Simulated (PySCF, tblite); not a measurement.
# C₃H₈Al−: changes of charge, part 2 of 2

tblite 0.8.0 and PySCF 2.14.0. Atoms count from 0. The steps go on from the part before.

## 10. Optimising the geometry at PBE0-D3(BJ)/def2-SVP

This step treats C3H8Al radical, labelled `[AlH3].[CH2]C=C` (the label fixes atoms and charge, not where charge and spin sit).

What the job is given:

```
{"job": {"xc": "PBE0", "basis": "def2-SVP", "d3": "d3bj", "grid": 1, "kind": "geom"}, "charge": 0, "multiplicity": 2}
C     -2.017381     0.683710     0.061269
C     -0.885142     0.399766    -0.609582
C      0.030238    -0.731740    -0.424625
Al     1.780331    -0.197417     0.533430
H     -2.400379     0.015366     0.841122
H     -2.571687     1.610266    -0.117801
H     -0.562403     1.136060    -1.362462
H     -0.433119    -1.554236     0.148414
H      0.376866    -1.129192    -1.395724
H      2.785896    -1.501525     0.451768
H      2.437630     1.078898    -0.272273
H      1.463788     0.188954     2.096923
```

Standard output:

```text
step   0  E = -361.01038774  max force = 0.068147
step   1  E = -361.02688536  max force = 0.033925
step   2  E = -361.03485565  max force = 0.022274
step   3  E = -361.03875071  max force = 0.015478
step   4  E = -361.04075900  max force = 0.009199
step   5  E = -361.04146315  max force = 0.006242
step   6  E = -361.04204682  max force = 0.002012
step   7  E = -361.04232197  max force = 0.001432
step   8  E = -361.04253684  max force = 0.002040
step   9  E = -361.04264793  max force = 0.001651
step  10  E = -361.04268910  max force = 0.000747
step  11  E = -361.04272913  max force = 0.000493
step  12  E = -361.04276161  max force = 0.001113
step  13  E = -361.04279615  max force = 0.001384
step  14  E = -361.04282563  max force = 0.001017
step  15  E = -361.04285020  max force = 0.000513
step  16  E = -361.04286519  max force = 0.000453
step  17  E = -361.04287398  max force = 0.000359
optimisation converged
```

Wall time 2.4 min (1 thread of Intel Xeon at 2.70GHz, shared host).

The steps of the relaxation:

```tsv
step	energy from step 0 (eV)	largest force component (eV/Å)
0	0.0000	3.5043
1	-0.4489	1.7445
2	-0.6658	1.1454
3	-0.7718	0.7959
4	-0.8264	0.4730
5	-0.8456	0.3210
6	-0.8615	0.1035
7	-0.8690	0.0736
8	-0.8748	0.1049
9	-0.8778	0.0849
10	-0.8790	0.0384
11	-0.8801	0.0254
12	-0.8809	0.0572
13	-0.8819	0.0712
14	-0.8827	0.0523
15	-0.8833	0.0264
16	-0.8838	0.0233
17	-0.8840	0.0185
```

Distances of close pairs at the start and the end, largest changes first:

```tsv
bond	before (Å)	after (Å)	change (Å)
C2–Al3	2.065	2.444	+0.378
C1–C2	1.467	1.391	-0.076
Al3–H10	1.646	1.597	-0.050
C0–C1	1.346	1.395	+0.049
Al3–H11	1.641	1.597	-0.045
Al3–H9	1.649	1.607	-0.042
C2–H8	1.105	1.092	-0.013
C2–H7	1.104	1.095	-0.009
```

The final coordinates are the input of the step that follows.

```tsv
at the end point	value
point group (found at 0.08 Å tolerance)	C1
rotational constants (GHz, main isotopes)	8.861, 3.591, 2.947
dipole moment (D)	3.17
⟨S²⟩	0.781
```

## 11. Harmonic vibrations (C₃H₈Al radical, [AlH3].[CH2]C=C): PBE0-D3(BJ)/def2-SVP

What the job is given:

```
{"job": {"xc": "PBE0", "basis": "def2-SVP", "d3": "d3bj", "grid": 2, "kind": "hessian"}, "charge": 0, "multiplicity": 2}
C     -1.584441     0.739974     0.196909
C     -0.697258     0.221852    -0.746864
C     -0.131232    -1.047271    -0.691536
Al     1.536959     0.094994     0.680793
H     -1.887760     0.151360     1.066392
H     -1.979305     1.752388     0.098065
H     -0.420093     0.864885    -1.589675
H     -0.421441    -1.761969     0.085859
H      0.479082    -1.425980    -1.513571
H      2.447400    -1.182382     0.332793
H      1.883599     1.469215    -0.054687
H      0.779188     0.121776     2.086105
```

Standard output:

```text
coarse grid: 9848 points
cycle   1  E = -360.9740963181  dE = -5.417e-02  |g| = 1.364e-01  |ddm| = 2.256e+00
cycle   2  E = -360.9863705054  dE = -1.227e-02  |g| = 8.035e-02  |ddm| = 2.762e-01
cycle   3  E = -360.9898522773  dE = -3.482e-03  |g| = 3.331e-02  |ddm| = 1.089e-01
cycle   4  E = -360.9906786989  dE = -8.264e-04  |g| = 1.331e-02  |ddm| = 4.890e-02
cycle   5  E = -360.9908451911  dE = -1.665e-04  |g| = 7.272e-03  |ddm| = 2.221e-02
cycle   6  E = -360.9909081359  dE = -6.294e-05  |g| = 2.526e-03  |ddm| = 1.602e-02
cycle   7  E = -360.9909154761  dE = -7.340e-06  |g| = 1.397e-03  |ddm| = 5.879e-03
final grid: 88496 points
cycle   8  E = -361.0429077553  dE = -1.380e-05  |g| = 3.818e-03  |ddm| = 1.345e-02
cycle   9  E = -361.0429061394  dE =  1.616e-06  |g| = 4.200e-03  |ddm| = 7.747e-03
cycle  10  E = -361.0429160560  dE = -9.917e-06  |g| = 4.572e-04  |ddm| = 4.202e-03
cycle  11  E = -361.0429161722  dE = -1.161e-07  |g| = 9.183e-05  |ddm| = 5.409e-04
cycle  12  E = -361.0429161787  dE = -6.586e-09  |g| = 2.671e-05  |ddm| = 1.435e-04
cycle  13  E = -361.0429161796  dE = -8.983e-10  |g| = 9.058e-06  |ddm| = 6.380e-05
cycle  14  E = -361.0429161797  dE = -1.037e-10  |g| = 6.082e-06  |ddm| = 1.951e-05
cycle  15  E = -361.0429161798  dE = -2.740e-11  |g| = 1.701e-06  |ddm| = 8.847e-06
converged SCF energy = -361.0429161798

mode    cm-1
  1      88.2
  2     117.9
  3     211.3
  4     235.6
  5     409.3
  6     423.9
  7     460.1
  8     516.1
  9     652.3
 10     726.0
 11     759.0
 12     762.0
 13     821.8
 14     853.0
 15     924.9
 16    1013.7
 17    1031.2
 18    1228.9
 19    1260.5
 20    1401.7
 21    1494.9
 22    1524.5
 23    1850.6
 24    1898.3
 25    1901.8
 26    3162.9
 27    3179.9
 28    3191.2
 29    3282.9
 30    3300.3
ZPE 231.384  H(298)-E 252.543  G(298)-E 151.553 kJ/mol  S 338.72 J/(mol K)
```

Wall time 7.2 min (1 thread of Intel Xeon at 2.70GHz, shared host); peak memory 1.7 GiB.

Zero-point energy 231.38 kJ/mol (xTB gave 219.59).

## 12. Single point (C₃H₈Al−): B3LYP-D3(BJ)/ma-def2-TZVP

Geometry: PBE0-D3(BJ)/def2-SVP, that of another charge or spin state.

Settings changed since step 11:

```diff
@@ -1,2 +1,2 @@
-{"job": {"xc": "PBE0", "basis": "def2-SVP", "d3": "d3bj", "grid": 2, "kind": "hessian"}, "charge": 0, "multiplicity": 2}
+{"job": {"kind": "sp", "xc": "B3LYP", "basis": "ma-def2-TZVP", "d3": "d3bj", "grid": 2}, "charge": -1, "multiplicity": 1}
 C     -1.584441     0.739974     0.196909
```

Standard output:

```text
coarse grid: 9848 points
cycle   1  E = -361.5380391640  dE = -4.082e-02  |g| = 5.658e-01  |ddm| = 2.659e+00
cycle   2  E = -361.1882946898  dE =  3.497e-01  |g| = 1.090e+00  |ddm| = 9.278e+01
cycle   3  E = -361.6350012043  dE = -4.467e-01  |g| = 1.016e-01  |ddm| = 9.195e+01
cycle   4  E = -361.6397841625  dE = -4.783e-03  |g| = 2.678e-02  |ddm| = 5.913e-01
cycle   5  E = -361.6399280699  dE = -1.439e-04  |g| = 1.850e-02  |ddm| = 2.764e-01
cycle   6  E = -361.6400153748  dE = -8.730e-05  |g| = 6.692e-03  |ddm| = 5.351e-02
cycle   7  E = -361.6400265708  dE = -1.120e-05  |g| = 2.322e-03  |ddm| = 2.791e-02
cycle   8  E = -361.6400278833  dE = -1.313e-06  |g| = 7.050e-04  |ddm| = 1.615e-02
final grid: 88496 points
cycle   9  E = -361.6342504243  dE = -2.571e-05  |g| = 5.362e-03  |ddm| = 2.195e-01
cycle  10  E = -361.6342408894  dE =  9.535e-06  |g| = 7.755e-03  |ddm| = 3.732e-02
cycle  11  E = -361.6342575112  dE = -1.662e-05  |g| = 8.632e-04  |ddm| = 1.478e-02
cycle  12  E = -361.6342576569  dE = -1.457e-07  |g| = 4.336e-04  |ddm| = 2.163e-03
cycle  13  E = -361.6342577099  dE = -5.295e-08  |g| = 4.744e-05  |ddm| = 9.310e-04
cycle  14  E = -361.6342577104  dE = -5.249e-10  |g| = 1.352e-05  |ddm| = 3.538e-04
converged SCF energy = -361.6342577104
```

It took 14 s on 1 thread of Intel Xeon at 2.70GHz, shared host; peak memory 0.64 GiB.

## 13. Single point (C3H8Al radical, [AlH3].[CH2]C=C): B3LYP-D3(BJ)/ma-def2-TZVP

Geometry: PBE0-D3(BJ)/def2-SVP.

Settings changed since step 12:

```diff
@@ -1,2 +1,2 @@
-{"job": {"kind": "sp", "xc": "B3LYP", "basis": "ma-def2-TZVP", "d3": "d3bj", "grid": 2}, "charge": -1, "multiplicity": 1}
+{"job": {"kind": "sp", "xc": "B3LYP", "basis": "ma-def2-TZVP", "d3": "d3bj", "grid": 2}, "charge": 0, "multiplicity": 2}
 C     -1.584441     0.739974     0.196909
```

Standard output:

```text
final grid: 88496 points
cycle   1  E = -361.5106556072  dE =  1.379e-02  |g| = 3.092e-01  |ddm| = 9.782e-01
cycle   2  E = -361.4767887546  dE =  3.387e-02  |g| = 3.900e-01  |ddm| = 8.620e-01
cycle   3  E = -361.5675500807  dE = -9.076e-02  |g| = 3.257e-02  |ddm| = 5.953e-01
cycle   4  E = -361.5679659787  dE = -4.159e-04  |g| = 2.234e-02  |ddm| = 4.785e-02
cycle   5  E = -361.5682838089  dE = -3.178e-04  |g| = 6.075e-03  |ddm| = 2.837e-02
cycle   6  E = -361.5683168053  dE = -3.300e-05  |g| = 2.828e-03  |ddm| = 1.027e-02
cycle   7  E = -361.5683254639  dE = -8.659e-06  |g| = 1.653e-03  |ddm| = 5.278e-03
cycle   8  E = -361.5683277369  dE = -2.273e-06  |g| = 3.382e-04  |ddm| = 2.524e-03
cycle   9  E = -361.5683278254  dE = -8.846e-08  |g| = 9.395e-05  |ddm| = 7.977e-04
cycle  10  E = -361.5683278350  dE = -9.629e-09  |g| = 2.461e-05  |ddm| = 3.456e-04
converged SCF energy = -361.5683278350
```

Run time: 30 s. Hardware: 1 thread of Intel Xeon at 2.70GHz, shared host; peak memory 0.66 GiB.

## 14. Single point (C₃H₈Al−): B3LYP-D3(BJ)/ma-def2-TZVP in acetonitrile

Geometry: PBE0-D3(BJ)/def2-SVP.

What the job is given:

```
{"job": {"kind": "sp", "xc": "B3LYP", "basis": "ma-def2-TZVP", "d3": "d3bj", "grid": 2, "solvent": "acetonitrile"}, "charge": -1, "multiplicity": 1}
C     -2.017381     0.683710     0.061269
C     -0.885142     0.399766    -0.609582
C      0.030238    -0.731740    -0.424625
Al     1.780331    -0.197417     0.533430
H     -2.400379     0.015366     0.841122
H     -2.571687     1.610266    -0.117801
H     -0.562403     1.136060    -1.362462
H     -0.433119    -1.554236     0.148414
H      0.376866    -1.129192    -1.395724
H      2.785896    -1.501525     0.451768
H      2.437630     1.078898    -0.272273
H      1.463788     0.188954     2.096923
```

Standard output:

```text
final grid: 88496 points
cycle   1  E = -361.7531451710  dE = -2.482e-03  |g| = 2.958e-02  |ddm| = 1.800e+00
cycle   2  E = -361.7530312318  dE =  1.139e-04  |g| = 3.862e-02  |ddm| = 1.041e-01
cycle   3  E = -361.7534299601  dE = -3.987e-04  |g| = 7.761e-03  |ddm| = 4.148e-02
cycle   4  E = -361.7534451817  dE = -1.522e-05  |g| = 1.849e-03  |ddm| = 1.153e-02
cycle   5  E = -361.7534460269  dE = -8.452e-07  |g| = 6.712e-04  |ddm| = 4.119e-03
cycle   6  E = -361.7534461623  dE = -1.354e-07  |g| = 1.548e-04  |ddm| = 1.219e-03
cycle   7  E = -361.7534461674  dE = -5.074e-09  |g| = 2.180e-05  |ddm| = 3.542e-04
converged SCF energy = -361.7534461674
```

Wall time 13 s (1 thread of Intel Xeon at 2.70GHz, shared host); peak memory 0.71 GiB.

## 15. Single point (C3H8Al radical, [AlH3].[CH2]C=C): B3LYP-D3(BJ)/ma-def2-TZVP in acetonitrile

Geometry: PBE0-D3(BJ)/def2-SVP.

What the job is given:

```
{"job": {"kind": "sp", "xc": "B3LYP", "basis": "ma-def2-TZVP", "d3": "d3bj", "grid": 2, "solvent": "acetonitrile"}, "charge": 0, "multiplicity": 2}
C     -1.584441     0.739974     0.196909
C     -0.697258     0.221852    -0.746864
C     -0.131232    -1.047271    -0.691536
Al     1.536959     0.094994     0.680793
H     -1.887760     0.151360     1.066392
H     -1.979305     1.752388     0.098065
H     -0.420093     0.864885    -1.589675
H     -0.421441    -1.761969     0.085859
H      0.479082    -1.425980    -1.513571
H      2.447400    -1.182382     0.332793
H      1.883599     1.469215    -0.054687
H      0.779188     0.121776     2.086105
```

Standard output:

```text
final grid: 88496 points
cycle   1  E = -361.5774929909  dE = -1.169e-03  |g| = 8.143e-03  |ddm| = 2.860e-01
cycle   2  E = -361.5775435596  dE = -5.057e-05  |g| = 4.334e-03  |ddm| = 3.807e-02
cycle   3  E = -361.5775517900  dE = -8.230e-06  |g| = 2.500e-03  |ddm| = 6.346e-03
cycle   4  E = -361.5775553112  dE = -3.521e-06  |g| = 8.127e-04  |ddm| = 2.710e-03
cycle   5  E = -361.5775557717  dE = -4.605e-07  |g| = 2.881e-04  |ddm| = 1.570e-03
cycle   6  E = -361.5775558511  dE = -7.945e-08  |g| = 1.462e-04  |ddm| = 6.037e-04
cycle   7  E = -361.5775558686  dE = -1.749e-08  |g| = 4.290e-05  |ddm| = 2.544e-04
cycle   8  E = -361.5775558704  dE = -1.783e-09  |g| = 2.698e-05  |ddm| = 1.185e-04
converged SCF energy = -361.5775558704
```

Wall time 21 s (1 thread of Intel Xeon at 2.70GHz, shared host); peak memory 0.7 GiB.

## 16. Changes of charge: B3LYP-D3(BJ)/ma-def2-TZVP

This step combines the energies above: geometries from PBE0-D3(BJ)/def2-SVP, zero-point and thermal terms from PBE0-D3(BJ)/def2-SVP.

What the job is given:

```
{"job": {"kind": "rx", "dirs": [1], "geom": {"xc": "PBE0", "basis": "def2-SVP", "d3": "d3bj", "grid": 1}, "hess": 1, "level": {"xc": "B3LYP", "basis": "ma-def2-TZVP", "d3": "d3bj", "solvents": ["acetonitrile"]}}, "charge": -1, "multiplicity": 1}
C     -2.017381     0.683710     0.061269
C     -0.885142     0.399766    -0.609582
C      0.030238    -0.731740    -0.424625
Al     1.780331    -0.197417     0.533430
H     -2.400379     0.015366     0.841122
H     -2.571687     1.610266    -0.117801
H     -0.562403     1.136060    -1.362462
H     -0.433119    -1.554236     0.148414
H      0.376866    -1.129192    -1.395724
H      2.785896    -1.501525     0.451768
H      2.437630     1.078898    -0.272273
H      1.463788     0.188954     2.096923
```

Output (the driver's rows laid out field by field):

```text
ionisation and electron attachment, B3LYP-D3(BJ)/ma-def2-TZVP // PBE0-D3(BJ)/def2-SVP

row 1
  change                  oxidation
  charge                  0
  multiplicity            2
  vertical_ev             3.6802
  vertical_s2             0.768
  formula                 C3H8Al
  smiles                  [AlH3].[CH2]C=C
  kept                    no
  pieces                  2
  point_group             C1
  adiabatic_electronic_ev 2.8204
  adiabatic_ev            2.8277
  free_energy_ev          2.8013
  s2                      0.773
  bonds_moved             2 3 2.065 2.444; 1 2 1.467 1.391; 3 10 1.646 1.597; 0 1 1.346 1.395
  spin_on                 0 C 0.67; 2 C 0.469; 1 C -0.155
  charge_moved            2 C 0.268; 0 C 0.181; 3 Al 0.16
  vertical_back_ev        1.794
  relaxation_parent_ev    1.0264
  relaxation_ion_ev       0.8598
  reorganisation_ev       1.8862
  solution                solvent acetonitrile, absolute_potential_v 4.7671, solvation_parent_kj -213.9, solvation_ion_kj -24.23
```

It took 16 min on 1 thread of Intel Xeon at 2.70GHz, shared host; peak memory 0.7 GiB.

Energy taken up on oxidation, or given off on reduction (eV; adiabatic with zero-point energy):

```tsv
change	product	vertical	adiabatic	free energy	reorganisation	⟨S²⟩
oxidation (multiplicity 2)	C3H8Al (held by a long bond, 2.44 Å)	3.68	2.83	2.80	1.89	0.77
```

On oxidation to multiplicity 2 charge changes most on C2 (+0.27 e), C0 (+0.18 e), Al3 (+0.16 e); the spin sits on C0 (0.67), C2 (0.47), C1 (-0.15); the bond C2–Al3 goes from 2.065 to 2.444 Å; the absolute potential is 4.77 V in acetonitrile.

## 17. What came out

What follows sums up all 2 parts.

```
                                                quantity                                value
               strongest single infrared mode (GFN2-xTB)                 785 cm⁻¹, 903 km/mol
                            zero-point energy (GFN2-xTB)                        52.1 kcal/mol
                                             point group                                   C1
                    rotational constants (main isotopes)                14.53, 2.56, 2.44 GHz
energy to remove an electron (B3LYP-D3(BJ)/ma-def2-TZVP)  vertical 3.68 eV, adiabatic 2.83 eV
```

**Reading.** All 30 modes are real, so the xTB geometry is a minimum. The strongest single mode, at 785 cm⁻¹, moves mainly H9, H10 and H11. Unscaled tight-binding wavenumbers are off by several per cent, some by more. Its intensities can rank the bands wrongly. Over 5 steps the energy fell by 0.059 eV; of the close pairs, Al3–H10 changed most, 1.611 to 1.646 Å (PBE0/def2-SVP). At B3LYP-D3(BJ)/ma-def2-TZVP, relaxation with the zero-point term after oxidation moves the energy taken up from 3.68 eV (vertical) to 2.83 eV (adiabatic, with zero-point energy).
